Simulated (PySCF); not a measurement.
# CH9NSi2: core binding energies at several levels of theory

Aim: compute the core binding energies of CH9NSi2 (`N[SiH2]C[SiH3]`) at several levels, and see how far they spread and what each costs.

Programs: PySCF 2.14.0, with density-fitted response routines of our own. Each step states its level of theory. These are calculated values for one molecule in the gas phase, unless marked as measured. Atoms are numbered from 0 throughout.

## Step 1: The starting structure

13 atoms, charge 0, multiplicity 1; geometry from: GFN2-xTB. The atoms were then displaced at random by about 0.01 Å, so the start is not that level's minimum.

Bonds of the start (Å): N0–Si1 1.69, Si1–C2 1.88, C2–Si3 1.93, N0–H4 1.02, N0–H5 1.03, Si1–H6 1.47, Si1–H7 1.46, C2–H8 1.07, C2–H9 1.10, Si3–H10 1.48, Si3–H11 1.44, Si3–H12 1.50.

## Step 2: Optimising the geometry at PBE0-D3(BJ)/def2-SVP

Job settings and geometry (Å):

```
{"job": {"xc": "PBE0", "basis": "def2-SVP", "d3": "d3bj", "grid": 1, "shake": 0.01, "kind": "geom"}, "charge": 0, "multiplicity": 1}
N     -1.762980     0.730300    -0.511550
Si    -1.140480    -0.804350    -0.160970
C      0.696690    -0.722390    -0.572270
Si     1.718480     0.690350     0.252900
H     -1.477370     1.228940    -1.355930
H     -2.770360     0.923210    -0.376280
H     -1.725210    -1.914440    -0.922080
H     -1.375430    -1.006780     1.261760
H      0.840780    -0.646730    -1.625580
H      1.162520    -1.672430    -0.262660
H      1.589190     0.579120     1.723080
H      3.103220     0.598070    -0.134150
H      1.146750     2.000230    -0.187840
```

The run is started by

```
> OMP_NUM_THREADS=1 python probes_run.py task.json out
```

The driver reads the jobs from task.json and runs them one after another.

Output:

```text
step   0  E = -676.66738096  max force = 0.035263
step   1  E = -676.67384802  max force = 0.005076
step   2  E = -676.67413919  max force = 0.001665
step   3  E = -676.67423128  max force = 0.000999
step   4  E = -676.67431711  max force = 0.001417
step   5  E = -676.67445297  max force = 0.002238
step   6  E = -676.67457902  max force = 0.002405
step   7  E = -676.67466177  max force = 0.001397
step   8  E = -676.67470742  max force = 0.000834
step   9  E = -676.67471407  max force = 0.000480
step  10  E = -676.67471756  max force = 0.000152
optimisation converged
```

Run time: 65 s. Hardware: 1 thread of Arm Neoverse N1, shared host; peak memory 0.46 GiB.

Relaxation path:

```
step  energy from step 0 (eV)  largest force component (eV/Å)
   0                   0.0000                          1.8133
   1                  -0.1760                          0.2610
   2                  -0.1839                          0.0856
   3                  -0.1864                          0.0514
   4                  -0.1887                          0.0729
   5                  -0.1924                          0.1151
   6                  -0.1959                          0.1237
   7                  -0.1981                          0.0718
   8                  -0.1994                          0.0429
   9                  -0.1995                          0.0247
  10                  -0.1996                          0.0078
```

Close pairs (by a distance rule), those that changed most:

```
   bond  before (Å)  after (Å)  change (Å)
Si3–H11       1.441      1.498      +0.057
 C2–Si3       1.929      1.884      -0.044
 N0–Si1       1.693      1.737      +0.044
 Si1–H7       1.456      1.495      +0.039
  C2–H8       1.066      1.104      +0.038
 Si1–H6       1.467      1.504      +0.036
  N0–H5       1.035      1.014      -0.021
Si3–H10       1.480      1.495      +0.015
```

The next job starts from the end point, and lists it.

```
                         at the end point                value
  point group (found at 0.08 Å tolerance)                   C1
rotational constants (GHz, main isotopes)  7.274, 2.448, 2.011
                        dipole moment (D)                 1.45
```

## Step 3: X-ray photoelectron lines: SCAN, X2C

Job settings and geometry (Å):

```
{"job": {"kind": "xps"}, "charge": 0, "multiplicity": 1}
N     -1.698355     0.798219    -0.352172
Si    -1.095552    -0.824447    -0.212515
C      0.741125    -0.791396    -0.597487
Si     1.615921     0.700770     0.150489
H     -1.607811     1.293729    -1.232857
H     -2.571020     1.045562     0.101095
H     -1.766644    -1.844818    -1.089916
H     -1.332518    -1.233961     1.205805
H      0.900874    -0.784056    -1.689469
H      1.203242    -1.719971    -0.220802
H      1.226408     0.887369     1.581415
H      3.101151     0.512989     0.097564
H      1.289807     1.944439    -0.610450
```

With the program's defaults for keys left out, this is: delta-SCF UKS SCAN, pcX-2 on the ionised atom, pcseg-1 elsewhere, spin-free X2C.

Output:

```text
ground state, core basis on atom 0 (N), 140 functions
  cycle   1  E = -678.27585156  |g| = 6.10e-01
  cycle   2  E = -678.14298255  |g| = 9.50e-01
  cycle   3  E = -678.36085467  |g| = 9.42e-02
  cycle   4  E = -678.36256323  |g| = 4.40e-02
  cycle   5  E = -678.36305849  |g| = 9.99e-03
  cycle   6  E = -678.36308203  |g| = 2.50e-03
  cycle   7  E = -678.36308486  |g| = 7.17e-04
  cycle   8  E = -678.36308348  |g| = 5.20e-05
  E(ground) = -678.42918406 Eh
hole in N 1s of atom 0
  cycle   1  E = -662.79480602  |g| = 1.86e+00
  cycle   2  E = -662.29251202  |g| = 1.98e+00
  cycle   3  E = -663.45726461  |g| = 3.36e-01
  cycle   4  E = -663.49042876  |g| = 8.11e-02
  cycle   5  E = -663.49292962  |g| = 4.61e-02
  cycle   6  E = -663.49411646  |g| = 8.88e-03
  cycle   7  E = -663.49416074  |g| = 2.42e-03
  cycle   8  E = -663.49416360  |g| = 8.37e-04
  cycle   9  E = -663.49416492  |g| = 2.33e-04
  E(ion) = -663.55930205 Eh   <S^2> = 0.7644   hole on atom = 1.000   binding energy = 404.630 eV
ground state, core basis on atom 1 (Si), 151 functions
  cycle   1  E = -678.44741689  |g| = 2.88e-01
  cycle   2  E = -678.44747800  |g| = 4.26e-02
  cycle   3  E = -678.44743214  |g| = 3.52e-02
  cycle   4  E = -678.44763413  |g| = 1.07e-02
  cycle   5  E = -678.44765956  |g| = 1.30e-03
  cycle   6  E = -678.44766042  |g| = 1.61e-04
  E(ground) = -678.47423636 Eh
hole in Si 1s of atom 1
  cycle   1  E = -609.52132925  |g| = 4.35e+00
  cycle   2  E = -609.63934202  |g| = 2.13e+00
  cycle   3  E = -610.24799611  |g| = 7.51e-01
  cycle   4  E = -610.53544808  |g| = 2.92e-01
  cycle   5  E = -610.57063585  |g| = 1.25e-01
  cycle   6  E = -610.57805300  |g| = 2.85e-02
  cycle   7  E = -610.57836874  |g| = 1.09e-02
  cycle   8  E = -610.57842716  |g| = 5.30e-03
  cycle   9  E = -610.57844198  |g| = 6.84e-04
  cycle  10  E = -610.57844282  |g| = 1.57e-04
  E(ion) = -610.61302731 Eh   <S^2> = 0.7522   hole on atom = 1.000   binding energy = 1846.598 eV
hole in Si 2p of atom 1
  cycle   1  E = -674.18199312  |g| = 1.24e+00
  cycle   2  E = -674.04870832  |g| = 1.11e+00
  cycle   3  E = -674.46314426  |g| = 2.73e-01
  cycle   4  E = -674.50051073  |g| = 1.10e-01
  cycle   5  E = -674.50510245  |g| = 4.85e-02
  cycle   6  E = -674.50629549  |g| = 7.19e-03
  cycle   7  E = -674.50631061  |g| = 5.29e-03
  cycle   8  E = -674.50632638  |g| = 8.29e-04
  cycle   9  E = -674.50632773  |g| = 1.18e-04
  E(ion) = -674.54400137 Eh   <S^2> = 0.7516   hole on atom = 1.003   binding energy = 106.947 eV
  2p3/2 = 106.722 eV   2p1/2 = 107.346 eV
ground state, core basis on atom 2 (C), 140 functions
  cycle   1  E = -678.34939295  |g| = 6.14e-02
  cycle   2  E = -678.34938872  |g| = 2.65e-02
  cycle   3  E = -678.34948172  |g| = 1.99e-02
  cycle   4  E = -678.34958124  |g| = 4.28e-03
  cycle   5  E = -678.34958500  |g| = 3.89e-04
  E(ground) = -678.41755147 Eh
hole in C 1s of atom 2
  cycle   1  E = -667.11855195  |g| = 1.51e+00
  cycle   2  E = -666.39337019  |g| = 1.83e+00
  cycle   3  E = -667.65285591  |g| = 3.34e-01
  cycle   4  E = -667.69406397  |g| = 1.27e-01
  cycle   5  E = -667.69977750  |g| = 6.05e-02
  cycle   6  E = -667.70139895  |g| = 8.25e-03
  cycle   7  E = -667.70143619  |g| = 3.54e-03
  cycle   8  E = -667.70144407  |g| = 8.99e-04
  cycle   9  E = -667.70144552  |g| = 3.82e-04
  E(ion) = -667.76801032 Eh   <S^2> = 0.7682   hole on atom = 1.000   binding energy = 289.789 eV
ground state, core basis on atom 3 (Si), 151 functions
  cycle   1  E = -678.44255703  |g| = 2.87e-01
  cycle   2  E = -678.44263101  |g| = 3.50e-02
  cycle   3  E = -678.44262844  |g| = 2.44e-02
  cycle   4  E = -678.44270506  |g| = 6.79e-03
  cycle   5  E = -678.44272075  |g| = 7.92e-04
  cycle   6  E = -678.44272082  |g| = 9.76e-05
  E(ground) = -678.46907218 Eh
hole in Si 1s of atom 3
  cycle   1  E = -609.52826231  |g| = 4.35e+00
  cycle   2  E = -609.37384902  |g| = 2.22e+00
  cycle   3  E = -610.13063546  |g| = 8.47e-01
  cycle   4  E = -610.54543202  |g| = 2.93e-01
  cycle   5  E = -610.57576088  |g| = 1.52e-01
  cycle   6  E = -610.58667332  |g| = 2.98e-02
  cycle   7  E = -610.58709622  |g| = 9.29e-03
  cycle   8  E = -610.58713623  |g| = 4.45e-03
  cycle   9  E = -610.58714766  |g| = 1.10e-03
  cycle  10  E = -610.58714736  |g| = 1.92e-04
  E(ion) = -610.62158420 Eh   <S^2> = 0.7524   hole on atom = 1.000   binding energy = 1846.224 eV
hole in Si 2p of atom 3
  cycle   1  E = -674.18774691  |g| = 1.23e+00
  cycle   2  E = -673.97118122  |g| = 1.14e+00
  cycle   3  E = -674.46194882  |g| = 2.84e-01
  cycle   4  E = -674.50538151  |g| = 1.22e-01
  cycle   5  E = -674.51055443  |g| = 5.54e-02
  cycle   6  E = -674.51218059  |g| = 8.52e-03
  cycle   7  E = -674.51221266  |g| = 4.41e-03
  cycle   8  E = -674.51222314  |g| = 1.37e-03
  cycle   9  E = -674.51222351  |g| = 2.59e-04
  E(ion) = -674.54979918 Eh   <S^2> = 0.7522   hole on atom = 1.002   binding energy = 106.649 eV
  2p3/2 = 106.446 eV   2p1/2 = 107.069 eV
```

Wall time 46 s (1 thread of Arm Neoverse N1, shared host); peak memory 0.53 GiB.

The holes in one table. −ε is the ground-state orbital energy:

```
       hole  stands for                  environment  ΔSCF (eV; 2p as the shell's mean)  −ε (eV)   ⟨S²⟩
  N1s on N0          N0   nitrogen bonded to Si, 2 H                             404.63    385.5  0.764
Si1s on Si1         Si1  silicon bonded to C, N, 2 H                            1846.60   1793.4  0.752
Si2p on Si1         Si1  silicon bonded to C, N, 2 H                             106.93     96.1  0.752
  C1s on C2          C2       sp3 CH2 bonded to 2 Si                             289.79    273.3  0.768
Si1s on Si3         Si3     silicon bonded to C, 3 H                            1846.22   1793.1  0.752
Si2p on Si3         Si3     silicon bonded to C, 3 H                             106.65     95.9  0.752
```

With the spin-orbit splitting: Si1 2p3/2 106.72, 2p1/2 107.35 eV; Si3 2p3/2 106.45, 2p1/2 107.07 eV. The table gives each 2p level as the mean over the whole 2p shell (two parts 2p3/2, one part 2p1/2), which differs a little from the single hole in the log.

## Step 4: Core-electron binding energies: B3LYP, X2C

Same as in step 3 but for these lines:

```diff
@@ -1,2 +1,2 @@
-{"job": {"kind": "xps"}, "charge": 0, "multiplicity": 1}
+{"job": {"kind": "xps", "xc": "B3LYP"}, "charge": 0, "multiplicity": 1}
 N     -1.698355     0.798219    -0.352172
```

Level: delta-SCF UKS B3LYP, pcX-2 on the ionised atom, pcseg-1 elsewhere, spin-free X2C.

Output:

```text
ground state, core basis on atom 0 (N), 140 functions
  cycle   1  E = -678.40103518  |g| = 5.47e-01
  cycle   2  E = -678.32469224  |g| = 7.90e-01
  cycle   3  E = -678.46771409  |g| = 6.13e-02
  cycle   4  E = -678.46840121  |g| = 3.24e-02
  cycle   5  E = -678.46865732  |g| = 5.22e-03
  cycle   6  E = -678.46866607  |g| = 9.26e-04
  cycle   7  E = -678.46866543  |g| = 1.67e-04
  E(ground) = -678.46839293 Eh
hole in N 1s of atom 0
  cycle   1  E = -662.91042593  |g| = 1.87e+00
  cycle   2  E = -662.51345124  |g| = 1.93e+00
  cycle   3  E = -663.57728505  |g| = 2.71e-01
  cycle   4  E = -663.59984130  |g| = 5.50e-02
  cycle   5  E = -663.60097442  |g| = 2.68e-02
  cycle   6  E = -663.60135691  |g| = 3.41e-03
  cycle   7  E = -663.60136374  |g| = 1.07e-03
  cycle   8  E = -663.60136498  |g| = 4.04e-04
  E(ion) = -663.60135170 Eh   <S^2> = 0.7583   hole on atom = 1.000   binding energy = 404.553 eV
ground state, core basis on atom 1 (Si), 151 functions
  cycle   1  E = -678.52699282  |g| = 1.67e-01
  cycle   2  E = -678.52712702  |g| = 4.01e-02
  cycle   3  E = -678.52721457  |g| = 2.06e-02
  cycle   4  E = -678.52727428  |g| = 4.28e-03
  cycle   5  E = -678.52727926  |g| = 9.71e-04
  cycle   6  E = -678.52727916  |g| = 5.66e-05
  E(ground) = -678.52720163 Eh
hole in Si 1s of atom 1
  cycle   1  E = -609.63967937  |g| = 4.39e+00
  cycle   2  E = -609.95737784  |g| = 2.02e+00
  cycle   3  E = -610.51672484  |g| = 6.17e-01
  cycle   4  E = -610.68312286  |g| = 2.51e-01
  cycle   5  E = -610.71033220  |g| = 9.18e-02
  cycle   6  E = -610.71426173  |g| = 1.07e-02
  cycle   7  E = -610.71430147  |g| = 5.65e-03
  cycle   8  E = -610.71431836  |g| = 8.28e-04
  cycle   9  E = -610.71431936  |g| = 1.39e-04
  E(ion) = -610.71429197 Eh   <S^2> = 0.7517   hole on atom = 1.000   binding energy = 1845.283 eV
hole in Si 2p of atom 1
  cycle   1  E = -674.27000934  |g| = 1.23e+00
  cycle   2  E = -674.25776286  |g| = 1.01e+00
  cycle   3  E = -674.57559969  |g| = 1.97e-01
  cycle   4  E = -674.59344582  |g| = 8.77e-02
  cycle   5  E = -674.59637315  |g| = 3.23e-02
  cycle   6  E = -674.59688752  |g| = 3.68e-03
  cycle   7  E = -674.59689425  |g| = 1.50e-03
  cycle   8  E = -674.59689683  |g| = 3.29e-04
  E(ion) = -674.59689144 Eh   <S^2> = 0.7520   hole on atom = 1.002   binding energy = 106.949 eV
  2p3/2 = 106.727 eV   2p1/2 = 107.346 eV
ground state, core basis on atom 2 (C), 140 functions
  cycle   1  E = -678.45566203  |g| = 4.45e-02
  cycle   2  E = -678.45564159  |g| = 2.22e-02
  cycle   3  E = -678.45570794  |g| = 1.65e-02
  cycle   4  E = -678.45577632  |g| = 2.77e-03
  cycle   5  E = -678.45577855  |g| = 3.73e-04
  E(ground) = -678.45552241 Eh
hole in C 1s of atom 2
  cycle   1  E = -667.23068715  |g| = 1.52e+00
  cycle   2  E = -666.65442057  |g| = 1.77e+00
  cycle   3  E = -667.77565283  |g| = 2.67e-01
  cycle   4  E = -667.80320469  |g| = 8.10e-02
  cycle   5  E = -667.80551241  |g| = 3.74e-02
  cycle   6  E = -667.80612540  |g| = 3.24e-03
  cycle   7  E = -667.80613523  |g| = 1.21e-03
  cycle   8  E = -667.80613622  |g| = 4.46e-04
  E(ion) = -667.80587061 Eh   <S^2> = 0.7599   hole on atom = 1.000   binding energy = 289.792 eV
ground state, core basis on atom 3 (Si), 151 functions
  cycle   1  E = -678.52200144  |g| = 1.65e-01
  cycle   2  E = -678.52209205  |g| = 3.68e-02
  cycle   3  E = -678.52213518  |g| = 2.19e-02
  cycle   4  E = -678.52220858  |g| = 6.68e-03
  cycle   5  E = -678.52222206  |g| = 7.10e-04
  cycle   6  E = -678.52222095  |g| = 1.51e-04
  E(ground) = -678.52192267 Eh
hole in Si 1s of atom 3
  cycle   1  E = -609.64604419  |g| = 4.39e+00
  cycle   2  E = -610.00475501  |g| = 1.99e+00
  cycle   3  E = -610.57343310  |g| = 5.30e-01
  cycle   4  E = -610.70582356  |g| = 1.74e-01
  cycle   5  E = -610.72248508  |g| = 4.87e-02
  cycle   6  E = -610.72359666  |g| = 1.14e-02
  cycle   7  E = -610.72365558  |g| = 2.95e-03
  cycle   8  E = -610.72365968  |g| = 1.08e-03
  cycle   9  E = -610.72366009  |g| = 1.76e-04
  E(ion) = -610.72336069 Eh   <S^2> = 0.7518   hole on atom = 1.000   binding energy = 1844.893 eV
hole in Si 2p of atom 3
  cycle   1  E = -674.27502391  |g| = 1.22e+00
  cycle   2  E = -674.29674743  |g| = 9.63e-01
  cycle   3  E = -674.59146236  |g| = 1.35e-01
  cycle   4  E = -674.60161985  |g| = 5.67e-02
  cycle   5  E = -674.60300952  |g| = 2.51e-02
  cycle   6  E = -674.60332392  |g| = 2.73e-03
  cycle   7  E = -674.60332613  |g| = 1.35e-03
  cycle   8  E = -674.60332746  |g| = 4.50e-04
  E(ion) = -674.60302798 Eh   <S^2> = 0.7523   hole on atom = 1.002   binding energy = 106.639 eV
  2p3/2 = 106.437 eV   2p1/2 = 107.056 eV
```

Wall time 52 s (1 thread of Arm Neoverse N1, shared host); peak memory 0.7 GiB.

The holes in one table. −ε is the ground-state orbital energy:

```
       hole  stands for                  environment  ΔSCF (eV; 2p as the shell's mean)  −ε (eV)   ⟨S²⟩
  N1s on N0          N0   nitrogen bonded to Si, 2 H                             404.55    389.2  0.758
Si1s on Si1         Si1  silicon bonded to C, N, 2 H                            1845.28   1802.9  0.752
Si2p on Si1         Si1  silicon bonded to C, N, 2 H                             106.93     98.7  0.752
  C1s on C2          C2       sp3 CH2 bonded to 2 Si                             289.79    276.5  0.760
Si1s on Si3         Si3     silicon bonded to C, 3 H                            1844.89   1802.6  0.752
Si2p on Si3         Si3     silicon bonded to C, 3 H                             106.64     98.5  0.752
```

With the spin-orbit splitting: Si1 2p3/2 106.73, 2p1/2 107.35 eV; Si3 2p3/2 106.44, 2p1/2 107.06 eV. The table gives each 2p level as the mean over the whole 2p shell (two parts 2p3/2, one part 2p1/2), which differs a little from the single hole in the log.

## Step 5: Core-electron binding energies: PBE0, X2C

Same as in step 4 but for these lines:

```diff
@@ -1,2 +1,2 @@
-{"job": {"kind": "xps", "xc": "B3LYP"}, "charge": 0, "multiplicity": 1}
+{"job": {"kind": "xps", "xc": "PBE0"}, "charge": 0, "multiplicity": 1}
 N     -1.698355     0.798219    -0.352172
```

With the program's defaults for keys left out, this is: delta-SCF UKS PBE0, pcX-2 on the ionised atom, pcseg-1 elsewhere, spin-free X2C.

Output:

```text
ground state, core basis on atom 0 (N), 140 functions
  cycle   1  E = -678.00036303  |g| = 4.70e-01
  cycle   2  E = -677.96217102  |g| = 6.23e-01
  cycle   3  E = -678.05018661  |g| = 4.50e-02
  cycle   4  E = -678.05054414  |g| = 2.39e-02
  cycle   5  E = -678.05068227  |g| = 4.00e-03
  cycle   6  E = -678.05068539  |g| = 5.93e-04
  cycle   7  E = -678.05068642  |g| = 1.41e-04
  E(ground) = -678.05057016 Eh
hole in N 1s of atom 0
  cycle   1  E = -662.50798818  |g| = 1.87e+00
  cycle   2  E = -662.23566956  |g| = 1.82e+00
  cycle   3  E = -663.18002436  |g| = 2.53e-01
  cycle   4  E = -663.20017255  |g| = 4.77e-02
  cycle   5  E = -663.20106130  |g| = 2.18e-02
  cycle   6  E = -663.20131650  |g| = 3.19e-03
  cycle   7  E = -663.20132365  |g| = 1.12e-03
  cycle   8  E = -663.20132459  |g| = 4.08e-04
  E(ion) = -663.20140190 Eh   <S^2> = 0.7602   hole on atom = 1.000   binding energy = 404.066 eV
ground state, core basis on atom 1 (Si), 151 functions
  cycle   1  E = -678.10842485  |g| = 2.10e-01
  cycle   2  E = -678.10850180  |g| = 3.27e-02
  cycle   3  E = -678.10850189  |g| = 2.66e-02
  cycle   4  E = -678.10862613  |g| = 6.69e-03
  cycle   5  E = -678.10863566  |g| = 5.52e-04
  cycle   6  E = -678.10863655  |g| = 3.48e-05
  E(ground) = -678.10863333 Eh
hole in Si 1s of atom 1
  cycle   1  E = -609.25287034  |g| = 4.38e+00
  cycle   2  E = -609.68745366  |g| = 1.88e+00
  cycle   3  E = -610.17696104  |g| = 5.41e-01
  cycle   4  E = -610.30546974  |g| = 2.09e-01
  cycle   5  E = -610.32499223  |g| = 7.04e-02
  cycle   6  E = -610.32729501  |g| = 8.07e-03
  cycle   7  E = -610.32732007  |g| = 3.86e-03
  cycle   8  E = -610.32732845  |g| = 6.60e-04
  cycle   9  E = -610.32732751  |g| = 1.45e-04
  E(ion) = -610.32736217 Eh   <S^2> = 0.7518   hole on atom = 1.000   binding energy = 1844.422 eV
hole in Si 2p of atom 1
  cycle   1  E = -673.86511328  |g| = 1.23e+00
  cycle   2  E = -673.90443495  |g| = 9.28e-01
  cycle   3  E = -674.17396926  |g| = 1.77e-01
  cycle   4  E = -674.18873319  |g| = 7.29e-02
  cycle   5  E = -674.19076388  |g| = 2.73e-02
  cycle   6  E = -674.19112947  |g| = 2.81e-03
  cycle   7  E = -674.19113215  |g| = 1.35e-03
  cycle   8  E = -674.19113391  |g| = 3.47e-04
  E(ion) = -674.19118578 Eh   <S^2> = 0.7524   hole on atom = 1.002   binding energy = 106.599 eV
  2p3/2 = 106.378 eV   2p1/2 = 106.994 eV
ground state, core basis on atom 2 (C), 140 functions
  cycle   1  E = -678.03810958  |g| = 5.89e-02
  cycle   2  E = -678.03810594  |g| = 1.76e-02
  cycle   3  E = -678.03810614  |g| = 1.81e-02
  cycle   4  E = -678.03818707  |g| = 1.78e-03
  cycle   5  E = -678.03818891  |g| = 2.64e-04
  E(ground) = -678.03806473 Eh
hole in C 1s of atom 2
  cycle   1  E = -666.82970740  |g| = 1.52e+00
  cycle   2  E = -666.39140353  |g| = 1.65e+00
  cycle   3  E = -667.37715887  |g| = 2.55e-01
  cycle   4  E = -667.40330270  |g| = 6.85e-02
  cycle   5  E = -667.40499052  |g| = 3.12e-02
  cycle   6  E = -667.40542262  |g| = 3.17e-03
  cycle   7  E = -667.40543200  |g| = 1.32e-03
  cycle   8  E = -667.40543391  |g| = 4.78e-04
  E(ion) = -667.40526050 Eh   <S^2> = 0.7631   hole on atom = 1.000   binding energy = 289.333 eV
ground state, core basis on atom 3 (Si), 151 functions
  cycle   1  E = -678.10328075  |g| = 2.08e-01
  cycle   2  E = -678.10332558  |g| = 2.89e-02
  cycle   3  E = -678.10331292  |g| = 2.43e-02
  cycle   4  E = -678.10343359  |g| = 5.18e-03
  cycle   5  E = -678.10343955  |g| = 4.90e-04
  E(ground) = -678.10326236 Eh
hole in Si 1s of atom 3
  cycle   1  E = -609.25883482  |g| = 4.38e+00
  cycle   2  E = -609.74259243  |g| = 1.85e+00
  cycle   3  E = -610.23021862  |g| = 4.52e-01
  cycle   4  E = -610.32456601  |g| = 1.41e-01
  cycle   5  E = -610.33596299  |g| = 3.25e-02
  cycle   6  E = -610.33649480  |g| = 8.22e-03
  cycle   7  E = -610.33652875  |g| = 1.18e-03
  cycle   8  E = -610.33652968  |g| = 4.44e-04
  E(ion) = -610.33635230 Eh   <S^2> = 0.7519   hole on atom = 1.000   binding energy = 1844.032 eV
hole in Si 2p of atom 3
  cycle   1  E = -673.86962953  |g| = 1.22e+00
  cycle   2  E = -673.94466474  |g| = 8.82e-01
  cycle   3  E = -674.18844242  |g| = 1.17e-01
  cycle   4  E = -674.19614475  |g| = 4.49e-02
  cycle   5  E = -674.19709746  |g| = 1.80e-02
  cycle   6  E = -674.19726886  |g| = 1.90e-03
  cycle   7  E = -674.19727039  |g| = 8.77e-04
  cycle   8  E = -674.19726943  |g| = 5.01e-04
  cycle   9  E = -674.19727112  |g| = 1.24e-04
  E(ion) = -674.19708979 Eh   <S^2> = 0.7529   hole on atom = 1.002   binding energy = 106.292 eV
  2p3/2 = 106.091 eV   2p1/2 = 106.707 eV
```

Run time: 50 s. Hardware: 1 thread of Arm Neoverse N1, shared host; peak memory 0.7 GiB.

The holes in one table. −ε is the ground-state orbital energy:

```
       hole  stands for                  environment  ΔSCF (eV; 2p as the shell's mean)  −ε (eV)   ⟨S²⟩
  N1s on N0          N0   nitrogen bonded to Si, 2 H                             404.07    391.1  0.760
Si1s on Si1         Si1  silicon bonded to C, N, 2 H                            1844.42   1806.6  0.752
Si2p on Si1         Si1  silicon bonded to C, N, 2 H                             106.58     99.5  0.752
  C1s on C2          C2       sp3 CH2 bonded to 2 Si                             289.33    278.0  0.763
Si1s on Si3         Si3     silicon bonded to C, 3 H                            1844.03   1806.3  0.752
Si2p on Si3         Si3     silicon bonded to C, 3 H                             106.30     99.2  0.753
```

With the spin-orbit splitting: Si1 2p3/2 106.38, 2p1/2 106.99 eV; Si3 2p3/2 106.09, 2p1/2 106.71 eV. The table gives each 2p level as the mean over the whole 2p shell (two parts 2p3/2, one part 2p1/2), which differs a little from the single hole in the log.

(Continued in part 2 of 3.)
